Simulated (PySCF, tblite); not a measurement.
# C5H8BBr: geometry, infrared bands and NMR shifts

Aim: predict the infrared bands and NMR shifts of C5H8BBr (`CCCC#CBBr`).

Computed with tblite 0.8.0 and PySCF 2.14.0, with density-fitted response routines of our own, on a single molecule in the gas phase. Atoms count from 0, in the outputs and in this text.

**1. The starting structure**

15 atoms, charge 0, multiplicity 1; geometry from: force field or distance geometry start.

Bonds of the start (Å): C0–C1 1.51, C1–C2 1.54, C2–C3 1.46, C3–C4 1.21, C4–B5 1.53, B5–Br6 2.00, C0–H7 1.12, C0–H8 1.11, C0–H9 1.11, C1–H10 1.10, C1–H11 1.12, C2–H12 1.11, C2–H13 1.11, B5–H14 1.17.

**2. Relaxing the molecule with GFN2-xTB**

The job: settings as JSON, then the geometry in Å.

```
{"job": {"kind": "relax", "xc": "GFN2-xTB", "basis": "xTB"}, "charge": 0, "multiplicity": 1}
C     -2.635000     0.192600     0.072600
C     -1.164300     0.434400     0.328800
C     -0.298900    -0.692600    -0.262700
C      1.113700    -0.440300    -0.010600
C      2.282000    -0.250200     0.223000
B      3.763600     0.007200     0.491400
Br     4.325500     1.639300     1.507900
H     -3.230000     1.025000     0.526400
H     -2.965000    -0.767500     0.529100
H     -2.845300     0.168800    -1.015100
H     -0.868200     1.405300    -0.105700
H     -0.997300     0.473300     1.439200
H     -0.468900    -0.733200    -1.355000
H     -0.588100    -1.667300     0.176000
H      4.571700    -0.786800     0.180800
```

Launch:

```bash
> OMP_NUM_THREADS=1 python probes_run.py task.json out
```

One launch serves the whole session: the jobs run in the order shown.

**Question.** This job is followed by: GFN2-xTB harmonic vibrations, gas phase; GIAO PBE0/pcSseg-1 NMR shielding, non-relativistic, gas phase. What will the session give for the following? strongest single infrared mode (GFN2-xTB); zero-point energy (GFN2-xTB); 13C shifts against TMS (PBE0/pcSseg-1); 1H shifts against TMS (PBE0/pcSseg-1, means over atoms taken as alike); 11B shifts against BF3·OEt2 (PBE0/pcSseg-1); 79Br shifts against HBr (PBE0/pcSseg-1); surface potential, least and greatest.

As calculated:

| quantity | value |
| --- | --- |
| strongest single infrared mode (GFN2-xTB) | 2294 cm⁻¹, 403 km/mol |
| zero-point energy (GFN2-xTB) | 72.6 kcal/mol |
| 13C shifts against TMS (PBE0/pcSseg-1) | 147.0, 98.6, 28.1, 26.5, 16.9 ppm |
| 1H shifts against TMS (PBE0/pcSseg-1, means over atoms taken as alike) | 6.58, 2.55, 1.78, 1.07 ppm |
| 11B shifts against BF3·OEt2 (PBE0/pcSseg-1) | 57.7 ppm |
| 79Br shifts against HBr (PBE0/pcSseg-1) | 620 ppm |
| surface potential, least and greatest | -0.68 V and 1.04 V |

What this shows: Relaxing lowered the energy by 0.223 eV in 27 steps; the close pair that moved most is B5–Br6, from 2.003 to 1.876 Å. All 39 modes are real, so the xTB geometry is a minimum. The strongest single mode, at 2294 cm⁻¹, moves mainly C3 and C4. GFN2-xTB is a fitted tight-binding method: band positions and strengths are rough. Its intensities can rank the bands wrongly. At PBE0/pcSseg-1: The largest span, 1671 ppm, is at Br6, where the paramagnetic term is -1123 ppm. By nearest atom (PBE0/pcSseg-1), the HOMO sits on C3, C4 about 36 % each; Br6 11 % and the LUMO on B5 44 %; C3 21 %. Spin-orbit coupling is left out, which matters for shieldings and couplings at and beside the heavy atoms.

Wall times with 15 atoms in the input: PBE0/pcSseg-1 NMR shielding in PySCF, 25 s, on one thread of Arm Neoverse V2. Each time covers all that its run computed. The hosts were shared with other jobs.
